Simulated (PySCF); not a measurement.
# CASSCF(6,6)/6-31G(d) (spherical functions, max memory mb 39680) run of C7H14 ((z)-3-methyl-3-hexene)

Aim: a single-point energy of C7H14 ((z)-3-methyl-3-hexene). The job is set up through a Python script.

The results are computed with PySCF 2.14.0.

## Step 1: The structure to begin with

C7H14: 21 atoms, total charge 0, spin state singlet. SMILES: `CC/C=C(/C)CC`. Geometry: relaxed at GFN2-xTB. This is one conformer, not always the lowest.

Some bond lengths: C1–C2 1.529 Å, C2–C3 1.497 Å, C3–C4 1.327 Å, C4–C5 1.501 Å, C4–C6 1.507 Å, C6–C7 1.530 Å, C1–H8 1.088 Å, C1–H9 1.088 Å, C1–H10 1.088 Å, C2–H11 1.090 Å, C2–H12 1.095 Å, C3–H13 1.084 Å, C5–H14 1.090 Å, C5–H15 1.087 Å, C5–H16 1.090 Å, C6–H17 1.091 Å. Some angles: C1–C2–C3 110.8°, C2–C3–C4 127.8°, C3–C4–C5 121.2°, C3–C4–C6 124.3°, C5–C4–C6 114.5°, C4–C6–C7 111.3°, C1–C2–H11 109.5°, C1–C2–H12 108.8°, C3–C2–H11 111.2°, C3–C2–H12 108.7°.

## Step 2: A single-point energy at CASSCF(6,6)/6-31G(d) (spherical functions, max memory mb 39680)

Input file input.py:

```python
from pyscf import gto, mcscf

mol = gto.M(
    atom='''
C      0.790790    -1.552920    -2.342890
C      1.102990    -0.481580    -1.297370
C     -0.126770     0.300490    -0.953450
C     -0.726020     0.395900     0.226900
C     -1.962380     1.228070     0.406280
C     -0.230130    -0.267050     1.485810
C      0.781210     0.617530     2.217290
H      0.068820    -2.265070    -1.948960
H      1.693910    -2.092290    -2.620220
H      0.370410    -1.100520    -3.238560
H      1.532340    -0.950740    -0.412740
H      1.851230     0.204470    -1.706680
H     -0.560810     0.823170    -1.797950
H     -1.812590     1.961670     1.197850
H     -2.223200     1.752350    -0.509430
H     -2.802470     0.596380     0.695970
H      0.233540    -1.227410     1.255880
H     -1.078360    -0.458500     2.146680
H      1.643340     0.810840     1.583280
H      1.121260     0.132770     3.130040
H      0.332890     1.572430     2.482280
''',
    basis='6-31g*',
    spin=0,
    max_memory=39680,
    charge=0,
    verbose=4,
)

mf = mol.RHF()
mf.init_guess = 'huckel'
mf.conv_tol = 1e-09
mf.kernel()

cas = mcscf.CASSCF(mf, 6, 6)
cas.fix_spin_(ss=0.0)
cas.natorb = True
cas.kernel()
e_tot = cas.e_tot
print(f'total energy: {e_tot:.8f} hartree')
```

Run with:

```console
$ OMP_NUM_THREADS=8 python input.py
```

Log:

```text
PySCF version 2.14.0

[... 77 lines left out ...]
Atomic HF for atom  C  converged. SCF energy = -37.3153754158138
[... 2 lines left out ...]
Atomic HF for atom  H  converged. SCF energy = -0.49823291072907
[... 27 lines left out ...]
converged SCF energy = -273.210737393633
[... 23 lines left out ...]
sorting_mo_energy = False
[... 58 lines left out ...]
1-step CASSCF converged in  22 macro (361 JK  76 micro) steps
[... 2 lines left out ...]
Natural orbital (expansion on meta-Lowdin AOs) in CAS space
[... 102 lines left out ...]
6 C 3dz^2       -0.00046
6 C 3dxz         0.00008
6 C 3dx2-y2      0.00010
7 H 1s           0.01276
7 H 2s          -0.00367
8 H 1s          -0.04612
8 H 2s          -0.01016
9 H 1s           0.01343
9 H 2s          -0.00965
10 H 1s          0.02203
10 H 2s         -0.00826
11 H 1s         -0.02756
11 H 2s         -0.01418
12 H 1s         -0.02914
12 H 2s         -0.00633
13 H 1s          0.01968
13 H 2s          0.00455
14 H 1s         -0.01015
14 H 2s          0.01733
15 H 1s          0.01738
15 H 2s          0.00467
16 H 1s         -0.01127
16 H 2s          0.00116
17 H 1s          0.03096
17 H 2s          0.00584
18 H 1s          0.00304
18 H 2s          0.00083
19 H 1s         -0.00439
19 H 2s         -0.00063
20 H 1s          0.00264
20 H 2s          0.00198
<CAS-nat-orb|mo-hf>  26     8       -0.47777417
<CAS-nat-orb|mo-hf>  26     11       0.47299070
<CAS-nat-orb|mo-hf>  27     16      -0.40500611
<CAS-nat-orb|mo-hf>  27     26       0.46127061
<CAS-nat-orb|mo-hf>  28     28       0.93979166
<CAS-nat-orb|mo-hf>  29     29       0.81739243
CASSCF energy = -273.281789443932
CASCI E = -273.281789443932  E(CI) = -10.4739475043217  S^2 = 0.0000000
total energy: -273.28178944 hartree
```

Run time: 37 s. Hardware: 8 threads of Arm Neoverse N1, host not shared; peak memory 0.61 GiB.

## Step 3: Summary of results

Level: CASSCF(6,6)/6-31G* (spherical functions, max memory mb 39680).

| quantity | value |
| --- | --- |
| total energy | -273.28179 Eh |
| dipole moment (Hartree–Fock density) | 0.22 D |
| HOMO energy (Hartree–Fock orbitals) | -8.88 eV |
| LUMO energy (Hartree–Fock orbitals) | 5.18 eV |
| HOMO–LUMO gap (Hartree–Fock orbitals) | 14.07 eV |

Mulliken charges of the mean-field density run from -0.52 on C5 to +0.17 on H17.
